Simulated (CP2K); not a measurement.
# AlCNClF (SMILES N#[C][Al]([F])[Cl]) at GFN1-xTB, part 2 of 2

CP2K 2026.2. The steps go on from the part before.

### Step 3. The doublet cation

The input, molecule.xyz:

```xyz
5

N      1.235190    -1.382160     1.582360
C      0.639160    -0.753610     0.829690
Al    -0.367960     0.345370    -0.449930
F     -1.573080    -0.493040    -1.190990
Cl     0.066680     2.283440    -0.771130
```

The input, cp2k_ase.py:

```python
import numpy as np
from ase.io import read
from ase.calculators.cp2k import CP2K

atoms = read("molecule.xyz")
atoms.set_cell([18.8, 19.7, 18.8])
atoms.center()
template = """
&FORCE_EVAL
   METHOD QS
   &DFT
      CHARGE 1
      MULTIPLICITY 2
      UNRESTRICTED_KOHN_SHAM T
      &QS
         METHOD XTB
         EPS_DEFAULT 1.0E-10
         &XTB
            GFN_TYPE TBLITE
            &TBLITE
               METHOD GFN1
            &END TBLITE
            CHECK_ATOMIC_CHARGES F
         &END XTB
      &END QS
      &POISSON
         PERIODIC NONE
         POISSON_SOLVER ANALYTIC
      &END POISSON
      &SCF
         SCF_GUESS ATOMIC
         EPS_SCF 1.0E-07
         MAX_SCF 150
         ADDED_MOS 4
         &DIAGONALIZATION
            ALGORITHM STANDARD
         &END DIAGONALIZATION
         &MIXING
            METHOD DIRECT_P_MIXING
            ALPHA 0.4
         &END MIXING
         &SMEAR ON
            METHOD FERMI_DIRAC
            ELECTRONIC_TEMPERATURE [K] 300
         &END SMEAR
      &END SCF
      &PRINT
         &MOMENTS
            PERIODIC F
            REFERENCE COM
            MAX_MOMENT 1
         &END MOMENTS
         &MO ON
            ENERGIES T
            OCCUPATION_NUMBERS T
            NDIGITS 6
            &EACH
               QS_SCF 0
            &END EACH
            ADD_LAST NUMERIC
         &END MO
         &HIRSHFELD OFF
         &END HIRSHFELD
      &END PRINT
   &END DFT
   &SUBSYS
   &END SUBSYS
&END FORCE_EVAL
"""
cp2k = CP2K(command="cp2k.psmp -s", label="molecule", inp=template, basis_set=None, basis_set_file=None, potential_file=None, pseudo_potential=None, xc=None, cutoff=None, max_scf=None, charge=None, uks=False,
            force_eval_method=None, print_level="LOW", poisson_solver=None, stress_tensor=False)
atoms.calc = cp2k
print("E / eV:", round(atoms.get_potential_energy(), 6))
forces = atoms.get_forces()
print(np.array2string(forces, precision=5, suppress_small=True))
print("largest force / (eV/A): %.4f" % np.linalg.norm(forces, axis=1).max())
```

On the command line:

```bash
$ OMP_NUM_THREADS=1 python cp2k_ase.py
```

The program printed:

```text
E / eV: -421.662859
[[-0.36461  0.34747 -0.44804]
 [ 0.34348 -0.32756  0.42212]
 [-0.71145 -0.62837 -0.38692]
 [ 0.60032  0.2965   0.41171]
 [ 0.13227  0.31195  0.00112]]
largest force / (eV/A): 1.0250
```

molecule.out:

```text
CP2K| version string:                                       CP2K version 2026.2
 CP2K| Input file name                                              molecule.inp

 GLOBAL| Basis set file name                                           BASIS_SET
 GLOBAL| Potential file name                                           POTENTIAL
 GLOBAL| Coordinate file name                                      __STD_INPUT__
 GLOBAL| Method name                                                        CP2K
 GLOBAL| Project name                                                   molecule
 GLOBAL| Run type                                                   ENERGY_FORCE
 GLOBAL| FFT library                                                       FFTW3
 GLOBAL| Diagonalization library                                       ScaLAPACK
 GLOBAL| Global print level                                                  LOW
 GLOBAL| Total number of message passing processes                             1
 GLOBAL| Number of threads for this process                                    1
 GLOBAL| CPU model name                                                  UNKNOWN

 GENERATE|  Preliminary Number of Bonds generated:                             0
 GENERATE|  Achieved consistency in connectivity generation.

 *** WARNING in qs_kind_types.F:2330 :: Information provided in the input ***
 *** file regarding BASIS for KIND <N> will be ignored!                   ***

 *** WARNING in qs_kind_types.F:2330 :: Information provided in the input ***
 *** file regarding BASIS for KIND <C> will be ignored!                   ***

 *** WARNING in qs_kind_types.F:2330 :: Information provided in the input ***
 *** file regarding BASIS for KIND <Al> will be ignored!                  ***

 *** WARNING in qs_kind_types.F:2330 :: Information provided in the input ***
 *** file regarding BASIS for KIND <F> will be ignored!                   ***

 *** WARNING in qs_kind_types.F:2330 :: Information provided in the input ***
 *** file regarding BASIS for KIND <Cl> will be ignored!                  ***

                  #####   #####        #     #   #     #       #
                 #     # #     #      #    ##### #     #   # #####  ####
                 #     # #           #       #   ###   #       #   #    #
                 #     #  #####     #        #   #  #  #   #   #   ######
                 #   # #       #   #         #   #   # #   #   #   #
                 #    #  #     #  #          #   #  #  # # #   #    #   #
                  #### #  #####  #           #   ###   ##  #   #     ###

                                   GFN1-xTB
                                 Version 0.0

 TOTAL NUMBERS AND MAXIMUM NUMBERS

  Total number of            - Atomic kinds:                                   5
                             - Atoms:                                          5
                             - Shell sets:                                    12
                             - Shells:                                        12
                             - Primitive Cartesian functions:                 68
                             - Cartesian basis functions:                     32
                             - Spherical basis functions:                     30

  Maximum angular momentum of the orbital basis functions:                     2

 SCF PARAMETERS         Density guess:                                    ATOMIC
                        --------------------------------------------------------
                        max_scf:                                             150
                        max_scf_history:                                       0
                        max_diis:                                              4
                        --------------------------------------------------------
                        eps_scf:                                        1.00E-07
                        eps_scf_history:                                0.00E+00
                        eps_diis:                                       1.00E-01
                        eps_eigval:                                     1.00E-05
                        --------------------------------------------------------
                        level_shift [a.u.]:                             0.000000
                        added MOs                                        17    4
                        --------------------------------------------------------
                        Mixing method:                           DIRECT_P_MIXING
                        --------------------------------------------------------
                        Smear method:                                FERMI_DIRAC
                        Electronic temperature [K]:                        300.0
                        Electronic temperature [a.u.]:                  9.50E-04
                        Accuracy threshold:                             1.00E-10
                        --------------------------------------------------------
                        No outer SCF

 Extrapolation method: initial_guess

 Spin 1

 Number of electrons:                                                         13
 Number of occupied orbitals:                                                 13
 Number of molecular orbitals:                                                30

 Spin 2

 Number of electrons:                                                         12
 Number of occupied orbitals:                                                 12
 Number of molecular orbitals:                                                16

 Number of orbital functions:                                                 30
 Number of independent orbital functions:                                     30

 SCF WAVEFUNCTION OPTIMIZATION

  Step     Update method      Time    Convergence         Total energy    Change
  ------------------------------------------------------------------------------
     1 TBLite/Diag 0.40E+00    0.0     0.71498775       -11.9614082186 -1.20E+01
     2 TBLite/Diag 0.40E+00    0.0     0.75853411       -14.7441992564 -2.78E+00
     3 TBLite/Diag 0.40E+00    0.0     0.22530100       -15.3832859847 -6.39E-01
     4 TBLite/Diag 0.40E+00    0.0     0.02398045       -15.4082216493 -2.49E-02
     5 TBLite/Diag 0.40E+00    0.0     0.04262944       -15.4341364769 -2.59E-02
     6 TBLite/Diag 0.40E+00    0.0     0.01559221       -15.4555643382 -2.14E-02
     7 TBLite/Diag 0.40E+00    0.0     0.01770785       -15.4682091916 -1.26E-02
     8 TBLite/Diag 0.40E+00    0.0     0.03819967       -15.4901756375 -2.20E-02
     9 TBLite/Diag 0.40E+00    0.0     0.00044749       -15.4900460283  1.30E-04
    10 TBLite/Diag 0.40E+00    0.0     0.03046389       -15.4953597327 -5.31E-03
    11 TBLite/Diag 0.40E+00    0.0     0.00662969       -15.4956413413 -2.82E-04
    12 TBLite/Diag 0.40E+00    0.0     0.00846694       -15.4957772411 -1.36E-04
    13 TBLite/Diag 0.40E+00    0.0     0.00348367       -15.4956797583  9.75E-05
    14 TBLite/Diag 0.40E+00    0.0     0.00409609       -15.4957958150 -1.16E-04
    15 TBLite/Diag 0.40E+00    0.0     0.00267931       -15.4958242705 -2.85E-05
    16 TBLite/Diag 0.40E+00    0.0     0.00107290       -15.4958244101 -1.40E-07
    17 TBLite/Diag 0.40E+00    0.0     0.00057098       -15.4958254868 -1.08E-06
    18 TBLite/Diag 0.40E+00    0.0     0.00028580       -15.4958255289 -4.21E-08
    19 TBLite/Diag 0.40E+00    0.0     0.00003728       -15.4958255663 -3.74E-08
    20 TBLite/Diag 0.40E+00    0.0     0.00011630       -15.4958256184 -5.21E-08
    21 TBLite/Diag 0.40E+00    0.0     0.00002117       -15.4958256184  6.29E-11
    22 TBLite/Diag 0.40E+00    0.0     0.00001097       -15.4958256188 -3.89E-10
    23 TBLite/Diag 0.40E+00    0.0     0.00000070       -15.4958256188 -5.13E-13
    24 TBLite/Diag 0.40E+00    0.0     0.00000008       -15.4958256188 -4.09E-14

  *** SCF run converged in    24 steps ***

  Core Hamiltonian energy:                                    -15.76225074268549
  Repulsive potential energy:                                   0.12858737323297
  Electrostatic energy:                                         0.14235778504687
  Self-consistent dispersion energy:                            0.00000000000000
  Non-self consistent dispersion energy:                       -0.00156228116699
  Correction for halogen bonding:                               0.00000000000000
  Electronic entropic energy:                                  -0.00019321560993
  Fermi energy:                                                -0.70239846859411

  Total energy:                                               -15.49582561875099
  Total energy (extrapolated to T->0):                        -15.49572901094603

 TB_DIPOLE| Dipole type                                             non-periodic
 TB_DIPOLE| Ref. Point [Bohr]      17.86333308      18.68545408      16.86643373
 TB_DIPOLE| Moment [a.u.]           0.78499312       0.68997567       0.42865041
 TB_DIPOLE| Moment [Debye]          1.99525330       1.75374305       1.08952056
 TB_DIPOLE| Derivative [a.u.]       0.00000000       0.00000000       0.00000000

 MO| ALPHA EIGENVALUES AND OCCUPATION NUMBERS
 MO|
 MO|  Index      Eigenvalue [a.u.]        Eigenvalue [eV]             Occupation
 MO|      1              -1.201170             -32.685487               1.000000
 MO|      2              -1.041972             -28.353505               1.000000
 MO|      3              -1.005469             -27.360193               1.000000
 MO|      4              -0.815899             -22.201735               1.000000
 MO|      5              -0.773224             -21.040486               1.000000
 MO|      6              -0.762062             -20.736751               1.000000
 MO|      7              -0.760536             -20.695240               1.000000
 MO|      8              -0.745096             -20.275093               1.000000
 MO|      9              -0.744788             -20.266707               1.000000
 MO|     10              -0.736058             -20.029149               1.000000
 MO|     11              -0.721834             -19.642091               1.000000
 MO|     12              -0.716217             -19.489257               1.000000
 MO|     13              -0.709227             -19.299045               0.999245
 MO|     14              -0.515169             -14.018475               0.000000
 MO|     15              -0.504756             -13.735100               0.000000
 MO|     16              -0.494865             -13.465975               0.000000
 MO|     17              -0.342390              -9.316907               0.000000
 MO|     18              -0.329276              -8.960056               0.000000
 MO|     19              -0.327654              -8.915915               0.000000
 MO|     20              -0.327043              -8.899284               0.000000
 MO|     21              -0.311169              -8.467341               0.000000
 MO|     22              -0.262546              -7.144233               0.000000
 MO|     23              -0.245585              -6.682716               0.000000
 MO|     24              -0.198929              -5.413140               0.000000
 MO|     25              -0.194332              -5.288045               0.000000
 MO|     26              -0.139072              -3.784335               0.000000
 MO|     27              -0.099987              -2.720788               0.000000
 MO|     28               0.315479               8.584627               0.000000
 MO|     29               0.504080              13.716713               0.000000
 MO|     30               0.912367              24.826765               0.000000
 MO| Sum:                                                              12.999244
 MO| E(Fermi):           -0.702398 a.u.        -19.113234 eV

 MO| BETA EIGENVALUES AND OCCUPATION NUMBERS
 MO|
 MO|  Index      Eigenvalue [a.u.]        Eigenvalue [eV]             Occupation
 MO|      1              -1.189197             -32.359707               1.000000
 MO|      2              -1.036356             -28.200691               1.000000
 MO|      3              -0.992436             -27.005568               1.000000
 MO|      4              -0.805951             -21.931044               1.000000
 MO|      5              -0.766061             -20.845570               1.000000
 MO|      6              -0.751244             -20.442394               1.000000
 MO|      7              -0.749001             -20.381349               1.000000
 MO|      8              -0.738673             -20.100302               1.000000
 MO|      9              -0.737781             -20.076042               1.000000
 MO|     10              -0.727685             -19.801325               1.000000
 MO|     11              -0.711400             -19.358180               0.999923
 MO|     12              -0.706114             -19.214347               0.980377
 MO|     13              -0.698723             -19.013218               0.020456
 MO|     14              -0.509945             -13.876309               0.000000
 MO|     15              -0.494053             -13.443863               0.000000
 MO|     16              -0.483253             -13.149975               0.000000
 MO| Sum:                                                              12.000756
 MO| E(Fermi):           -0.702398 a.u.        -19.113234 eV

 ENERGY| Total FORCE_EVAL ( QS ) energy [hartree]            -15.495825618750992

 -------------------------------------------------------------------------------
 -                                                                             -
 -                                T I M I N G                                  -
 -                                                                             -
 -------------------------------------------------------------------------------
 SUBROUTINE                       CALLS  ASD         SELF TIME        TOTAL TIME
                                MAXIMUM       AVERAGE  MAXIMUM  AVERAGE  MAXIMUM
 CP2K                                 1  1.0    0.058    0.058    0.152    0.152
 qs_forces                            1  2.0    0.000    0.000    0.079    0.079
 qs_energies                          1  3.0    0.000    0.000    0.076    0.076
 scf_env_do_scf                       1  4.0    0.000    0.000    0.071    0.071
 scf_env_do_scf_inner_loop           24  5.0    0.003    0.003    0.071    0.071
 qs_scf_new_mos                      24  6.0    0.000    0.000    0.060    0.060
 cp_dbcsr_plus_fm_fm_t               52  7.9    0.001    0.001    0.035    0.035
 calculate_dm_sparse                 50  7.0    0.000    0.000    0.034    0.034
 dbcsr_multiply_generic              52  8.9    0.002    0.002    0.026    0.026
 make_m2s                           104  9.9    0.001    0.001    0.013    0.013
 qs_diis_b_step                      23  7.0    0.000    0.000    0.011    0.011
 copy_dbcsr_to_fm                    96  7.5    0.001    0.001    0.011    0.011
 eigensolver                         49  7.0    0.002    0.002    0.010    0.010
 dbcsr_complete_redistribute        199  9.2    0.005    0.005    0.009    0.009
 read_input                           1  2.0    0.005    0.005    0.008    0.008
 -------------------------------------------------------------------------------

 -------------------------------------------------------------------------------
```

It took 1.1 s on 1 thread of Arm Neoverse V1, shared host.

### Step 4. What came out

The summary covers parts 1 to 2.

Level: GFN1-xTB.

| quantity | value |
| --- | --- |
| singlet AlCNClF: total energy | -16.08516 Eh |
| singlet AlCNClF: dipole moment (from atomic charges alone) | 2.06 D |
| singlet AlCNClF: HOMO energy | -13.02 eV |
| singlet AlCNClF: LUMO energy | -8.08 eV |
| singlet AlCNClF: HOMO–LUMO gap | 4.95 eV |
| doublet cation: total energy | -15.49583 Eh |
| doublet cation: HOMO energy (highest over α and β) | -19.21 eV |
| doublet cation: LUMO energy (lowest over α and β) | -19.01 eV |
| vertical ionisation energy (to the doublet cation) | 16.037 eV |

In words: The vertical ionisation energy comes to 16.04 eV (1547 kJ/mol). No empirical shift is applied, and without it xTB methods put this difference several eV too high. The dipole (singlet AlCNClF) comes from point charges on the atoms alone, without atomic dipoles, so it is partial.
